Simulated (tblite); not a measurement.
# C2H6AlN (SMILES C[N]1[CH2][AlH]1) at GFN1-xTB

Aim: a geometry optimisation of C2H6AlN. 

Program for the calculation: tblite 0.8.0.

12 further runs of the same task are left out: 12 set aside as unsound or not needed.

## 1. The structure to begin with

C2H6AlN has 10 atoms, charge 0, and is taken as a singlet. As SMILES, `C[N]1[CH2][AlH]1`. The shape comes from GFN2-xTB, which is rough for such elements, and wasn't checked as a minimum. The run starts from this shape.

Bond lengths: C1–N2 1.440 Å, N2–C3 1.553 Å, N2–Al4 1.758 Å, C3–Al4 1.933 Å, C1–H5 1.090 Å, C1–H6 1.097 Å, C1–H7 1.097 Å, C3–H8 1.093 Å, C3–H9 1.093 Å, Al4–H10 1.539 Å. Some angles: C1–N2–C3 116.0°, C1–N2–Al4 172.8°, C3–N2–Al4 71.1°, N2–C3–Al4 59.4°, N2–Al4–C3 49.5°, N2–C1–H5 109.6°, N2–C1–H6 110.9°, N2–C1–H7 111.1°, N2–C3–H8 112.8°, N2–C3–H9 112.8°.

## 2. A geometry optimisation at GFN1-xTB

input.xyz

```xyz
10

C     -1.362080     0.347680    -0.318250
N      0.045310     0.055720    -0.405240
C      0.739930    -0.349850     0.923220
Al     1.752150    -0.224870    -0.719300
H     -1.748700     0.584740    -1.308890
H     -1.917340    -0.512550     0.075270
H     -1.547290     1.204600     0.341560
H      0.701850     0.438720     1.679140
H      0.334950    -1.271210     1.349170
H      3.001220    -0.272980    -1.616680
```

job.py

```python
# GFN1-xTB geometry optimisation
import json
import numpy as np
from tblite.interface import Calculator
from tblite.interface import symbols_to_numbers
from scipy.optimize import minimize

symbols = list(map(str, np.loadtxt("input.xyz", skiprows=2, usecols=0, dtype=str, ndmin=1)))
numbers = np.array(symbols_to_numbers(symbols))
positions = np.loadtxt("input.xyz", skiprows=2, usecols=(1, 2, 3), ndmin=2) / 0.52917721

calculator = Calculator("GFN1-xTB", numbers, positions, charge=0, uhf=0)
calculator.set("verbosity", 0)
calculator.set("accuracy", 0.01)
last, frames, energies, grads = [None], [], [], []

def fun(x):
    calculator.update(x.reshape(-1, 3))
    last[0] = calculator.singlepoint(last[0])
    return float(last[0].get('energy')), last[0].get('gradient').ravel()

def show(x):
    e, g = fun(x)
    frames.append(x.reshape(-1, 3).tolist())
    energies.append(e)
    grads.append(g.reshape(-1, 3).tolist())
    print(f"{len(energies) - 1:4d} {e:16.9f} {np.abs(g).max():12.3e} {np.linalg.norm(g):12.3e}")

print("step      energy/Eh       max grad     grad norm")
show(positions.ravel())
opt = minimize(fun, positions.ravel(), jac=True, method="BFGS", callback=show, options={"gtol": 3e-05, "maxiter": 500})
print("converged:", opt.success, "-", opt.message)
fun(opt.x)
sp = last[0]
final = opt.x.reshape(-1, 3)
print("final geometry (angstrom)")
for s, p in zip(symbols, final * 0.529177210903):
    print(f"{s:<2} {p[0]:12.6f} {p[1]:12.6f} {p[2]:12.6f}")
print(f"E(total): {sp.get('energy') * 627.5095:.8f} kcal/mol")
eps = np.atleast_2d(sp.get("orbital-energies")) * 27.211386
occ = np.atleast_2d(sp.get("orbital-occupations"))
filled = occ.sum(axis=0) if eps.shape[0] == 1 else occ[0]
homo = np.nonzero(filled > 0.5)[0].max()
print("  MO   occupation   energy/eV")
for i in range(max(0, homo - 4), min(eps.shape[1], homo + 5)):
    print(f"{i + 1:4d} {filled[i]:10.4f} {eps[0, i]:12.4f}")
mu = sp.get("dipole") * 2.541746
print(f"dipole: {np.linalg.norm(mu):.4f} D, components " + " ".join(f"{c:.4f}" for c in mu))
q = sp.get("charges")
print("Charges:", " ".join(f"{s}{i + 1}={c:+.4f}" for i, (s, c) in enumerate(zip(symbols, q))))
out = {k: np.asarray(sp.get(k)).tolist() for k in ("energy", "gradient", "charges", "dipole", "orbital-energies", "orbital-occupations")}
out.update(symbols=symbols, positions=(positions * 0.529177210903).tolist(), final=final.tolist(), frames=frames, step_energies=energies, grads=grads, success=bool(opt.success))
json.dump(out, open("results.json", "w"))
```

Started as:

```
$ python job.py
```

What it wrote:

```text
step      energy/Eh       max grad     grad norm
   0    -11.838037762    1.411e-02    3.115e-02
   1    -11.838861743    1.215e-02    2.325e-02
   2    -11.840065839    9.683e-03    1.756e-02
   3    -11.840805558    8.908e-03    1.984e-02
   4    -11.841361308    1.048e-02    2.018e-02
   5    -11.842165369    9.584e-03    1.863e-02
   6    -11.842815385    7.502e-03    1.686e-02
   7    -11.843314161    4.804e-03    1.446e-02
   8    -11.843610844    4.939e-03    1.188e-02
   9    -11.843824371    5.010e-03    1.102e-02
  10    -11.844086132    5.689e-03    1.256e-02
  11    -11.844402693    5.624e-03    1.493e-02
  12    -11.844790639    6.951e-03    1.584e-02
  13    -11.845179334    7.597e-03    1.434e-02
  14    -11.845504673    5.837e-03    1.209e-02
  15    -11.845749085    5.647e-03    1.071e-02
  16    -11.845925780    4.159e-03    9.425e-03
  17    -11.846057522    2.595e-03    7.522e-03
  18    -11.846146505    2.596e-03    5.788e-03
  19    -11.846197669    1.936e-03    4.704e-03
  20    -11.846229692    1.730e-03    3.933e-03
  21    -11.846255093    1.407e-03    3.586e-03
  22    -11.846279765    2.211e-03    3.885e-03
  23    -11.846310510    2.485e-03    4.615e-03
  24    -11.846352285    3.270e-03    5.285e-03
  25    -11.846401222    3.050e-03    5.184e-03
  26    -11.846442738    2.001e-03    4.151e-03
  27    -11.846468183    1.264e-03    3.269e-03
  28    -11.846485234    1.173e-03    3.059e-03
  29    -11.846503054    1.187e-03    3.114e-03
  30    -11.846521086    1.459e-03    2.913e-03
  31    -11.846534199    1.353e-03    2.297e-03
  32    -11.846541911    8.826e-04    1.823e-03
  33    -11.846547488    7.283e-04    1.645e-03
  34    -11.846552218    6.525e-04    1.522e-03
  35    -11.846555742    5.114e-04    1.284e-03
  36    -11.846558273    4.868e-04    1.125e-03
  37    -11.846560827    4.750e-04    1.318e-03
  38    -11.846564853    7.145e-04    1.767e-03
  39    -11.846571555    9.155e-04    2.416e-03
  40    -11.846583635    1.287e-03    3.367e-03
  41    -11.847048016    8.991e-03    2.733e-02
  42    -11.847058526    9.446e-03    2.850e-02
  43    -11.848048197    1.852e-02    5.185e-02
  44    -11.849934396    2.044e-02    5.082e-02
  45    -11.853416656    2.441e-02    5.339e-02
  46    -11.859354580    2.615e-02    5.891e-02
  47    -11.862574879    7.125e-02    1.171e-01
  48    -11.868335266    6.240e-02    1.040e-01
  49    -11.877341161    3.438e-02    6.980e-02
  50    -11.886789769    2.880e-02    5.503e-02
  51    -11.889975800    2.676e-02    4.968e-02
  52    -11.891540770    2.648e-02    4.582e-02
  53    -11.891982532    1.366e-02    3.280e-02
  54    -11.892715187    1.327e-02    2.830e-02
  55    -11.893685697    6.796e-03    1.479e-02
  56    -11.894213863    1.072e-02    2.334e-02
  57    -11.894686762    7.208e-03    2.030e-02
  58    -11.895426442    5.540e-03    1.539e-02
  59    -11.896103170    5.765e-03    1.238e-02
  60    -11.896406054    4.363e-03    1.154e-02
  61    -11.896719730    3.764e-03    1.016e-02
  62    -11.896906847    3.965e-03    9.909e-03
  63    -11.897186817    4.332e-03    1.152e-02
  64    -11.897660080    5.119e-03    1.432e-02
  65    -11.898431135    6.144e-03    1.599e-02
  66    -11.899287991    1.282e-02    2.182e-02
  67    -11.899609998    7.000e-03    1.750e-02
  68    -11.899964139    4.281e-03    1.226e-02
  69    -11.900185049    4.523e-03    1.190e-02
  70    -11.900327720    4.506e-03    9.104e-03
  71    -11.900425054    3.092e-03    7.614e-03
  72    -11.900586077    2.346e-03    6.276e-03
  73    -11.900766908    2.952e-03    6.161e-03
  74    -11.900814300    2.121e-03    4.850e-03
  75    -11.900875643    1.467e-03    4.497e-03
  76    -11.900916439    1.706e-03    4.610e-03
  77    -11.900963413    1.745e-03    4.491e-03
  78    -11.900996074    1.511e-03    3.757e-03
  79    -11.901019055    1.464e-03    3.639e-03
  80    -11.901046892    1.718e-03    4.415e-03
  81    -11.901091458    2.789e-03    5.526e-03
  82    -11.901159628    3.261e-03    6.327e-03
  83    -11.901233436    3.069e-03    5.905e-03
  84    -11.901285543    2.956e-03    4.663e-03
  85    -11.901334590    2.273e-03    4.435e-03
  86    -11.901390747    2.626e-03    4.886e-03
  87    -11.901456785    3.244e-03    5.120e-03
  88    -11.901508412    2.250e-03    3.576e-03
  89    -11.901526909    8.041e-04    1.905e-03
  90    -11.901532495    6.206e-04    1.676e-03
  91    -11.901536078    6.188e-04    1.378e-03
  92    -11.901540950    4.059e-04    8.968e-04
  93    -11.901543060    2.007e-04    5.894e-04
  94    -11.901543774    1.784e-04    4.078e-04
  95    -11.901544058    1.801e-04    3.372e-04
  96    -11.901544311    1.853e-04    3.369e-04
  97    -11.901544591    1.677e-04    3.670e-04
  98    -11.901544900    1.683e-04    3.978e-04
  99    -11.901545241    2.172e-04    4.215e-04
 100    -11.901545665    2.180e-04    4.804e-04
 101    -11.901546273    3.354e-04    5.915e-04
 102    -11.901547184    3.686e-04    6.834e-04
 103    -11.901548476    2.872e-04    7.248e-04
 104    -11.901550180    3.113e-04    7.464e-04
 105    -11.901552383    4.411e-04    8.724e-04
 106    -11.901555171    4.993e-04    1.062e-03
 107    -11.901558166    4.799e-04    1.036e-03
 108    -11.901560523    3.654e-04    7.386e-04
 109    -11.901561991    2.284e-04    5.484e-04
 110    -11.901563199    4.021e-04    7.144e-04
 111    -11.901564979    6.073e-04    1.081e-03
 112    -11.901567930    6.967e-04    1.492e-03
 113    -11.901572950    7.120e-04    1.945e-03
 114    -11.901581405    1.062e-03    2.513e-03
 115    -11.901594691    1.474e-03    3.342e-03
 116    -11.901613368    1.742e-03    4.206e-03
 117    -11.901637043    1.509e-03    4.054e-03
 118    -11.901652913    2.711e-03    5.937e-03
 119    -11.901678917    1.958e-03    4.681e-03
 120    -11.901714894    1.248e-03    2.752e-03
 121    -11.901738815    1.177e-03    2.393e-03
 122    -11.901755328    8.485e-04    1.799e-03
 123    -11.901763847    1.244e-03    3.007e-03
 124    -11.901775391    9.260e-04    2.343e-03
 125    -11.901786625    1.390e-03    2.678e-03
 126    -11.901798677    1.079e-03    2.024e-03
 127    -11.901809546    7.890e-04    1.605e-03
 128    -11.901819900    7.275e-04    1.158e-03
 129    -11.901822206    6.756e-04    1.382e-03
 130    -11.901825410    5.841e-04    1.127e-03
 131    -11.901828217    3.301e-04    6.735e-04
 132    -11.901829208    2.479e-04    4.086e-04
 133    -11.901829645    1.524e-04    3.821e-04
 134    -11.901829764    9.760e-05    2.048e-04
 135    -11.901829810    7.666e-05    1.469e-04
 136    -11.901829843    7.015e-05    1.280e-04
 137    -11.901829889    5.908e-05    1.307e-04
 138    -11.901829941    5.143e-05    1.384e-04
 139    -11.901829999    5.148e-05    1.253e-04
 140    -11.901830043    4.067e-05    8.534e-05
 141    -11.901830059    2.258e-05    4.353e-05
converged: True - Optimization terminated successfully.
final geometry (angstrom)
C     -0.914881     0.327199    -0.426075
N      0.293592    -0.267993     0.144738
C      0.333216    -0.366662     1.415356
Al     1.399428    -1.037488    -1.573817
H     -0.896050     0.167744    -1.510652
H     -1.813362    -0.123994    -0.001232
H     -0.915152     1.399716    -0.229585
H     -0.475924    -0.037854     2.068845
H      1.208538    -0.794224     1.890274
H      1.780597     0.733555    -1.777851
E(total): -7468.51142932 kcal/mol
  MO   occupation   energy/eV
   7     2.0000     -14.0774
   8     2.0000     -13.1562
   9     2.0000     -13.1285
  10     2.0000     -11.8717
  11     2.0000      -9.5891
  12     0.0000      -7.9891
  13     0.0000      -4.4552
  14     0.0000      -3.8256
  15     0.0000      -3.3363
dipole: 5.0500 D, components -3.3939 -2.0221 3.1457
Charges: C1=+0.0593 N2=-0.2086 C3=+0.1149 Al4=+0.1191 H5=+0.0550 H6=+0.0325 H7=+0.0512 H8=+0.0258 H9=+0.0426 H10=-0.2920
```

It took 3.9 s on 1 thread of Intel Xeon at 2.50GHz (Skylake/Cascade Lake), shared host.

Steps, from the record of the run:

```
step  energy from the first frame kept (eV)  largest force (eV/Å)
   0                                 0.0000                0.9462
   6                                -0.1300                0.4253
  12                                -0.1838                0.3602
  18                                -0.2207                0.1396
  24                                -0.2262                0.1724
  30                                -0.2308                0.0803
  36                                -0.2319                0.0396
  42                                -0.2455                0.6681
  48                                -0.8244                3.5498
  54                                -1.4878                0.8303
  60                                -1.5883                0.2714
  66                                -1.6667                0.7833
  72                                -1.7020                0.1558
  78                                -1.7132                0.0937
  84                                -1.7211                0.1570
  90                                -1.7278                0.0434
  96                                -1.7281                0.0098
 102                                -1.7282                0.0195
 108                                -1.7285                0.0197
 114                                -1.7291                0.0672
 120                                -1.7327                0.0780
 126                                -1.7350                0.0607
 132                                -1.7359                0.0132
 138                                -1.7359                0.0037
 141                                -1.7359                0.0012
```

After the run. Bond lengths: C1–N2 1.463 Å, N2–C3 1.275 Å, N2–Al4 2.184 Å, C1–H5 1.096 Å, C1–H6 1.091 Å, C1–H7 1.090 Å, C3–H8 1.091 Å, C3–H9 1.084 Å, Al4–H10 1.823 Å. Some angles: C1–N2–C3 116.5°, C1–N2–Al4 104.7°, C3–N2–Al4 137.8°, N2–C1–H5 108.2°, N2–C1–H6 111.1°, N2–C1–H7 109.3°, N2–C3–H8 123.4°, N2–C3–H9 119.5°, N2–Al4–H10 81.5°, H5–C1–H6 109.8°.

## 3. Summary of results

At GFN1-xTB:

| quantity | value |
| --- | --- |
| total energy at the end | -11.90183 Eh |
| dipole moment | 5.05 D |
| HOMO energy | -9.59 eV |
| LUMO energy | -7.99 eV |
| HOMO–LUMO gap | 1.60 eV |

In words: At the final geometry: Bond lengths: C1–N2 1.463 Å, N2–C3 1.275 Å, N2–Al4 2.184 Å, C1–H5 1.096 Å, C1–H6 1.091 Å, C1–H7 1.090 Å, C3–H8 1.091 Å, C3–H9 1.084 Å, Al4–H10 1.823 Å. Some angles: C1–N2–C3 116.5°, C1–N2–Al4 104.7°, C3–N2–Al4 137.8°, N2–C1–H5 108.2°, N2–C1–H6 111.1°, N2–C1–H7 109.3°, N2–C3–H8 123.4°, N2–C3–H9 119.5°, N2–Al4–H10 81.5°, H5–C1–H6 109.8°. The optimisation took 141 steps and changed the energy by -1.736 eV. Bonds broke or formed on the way.
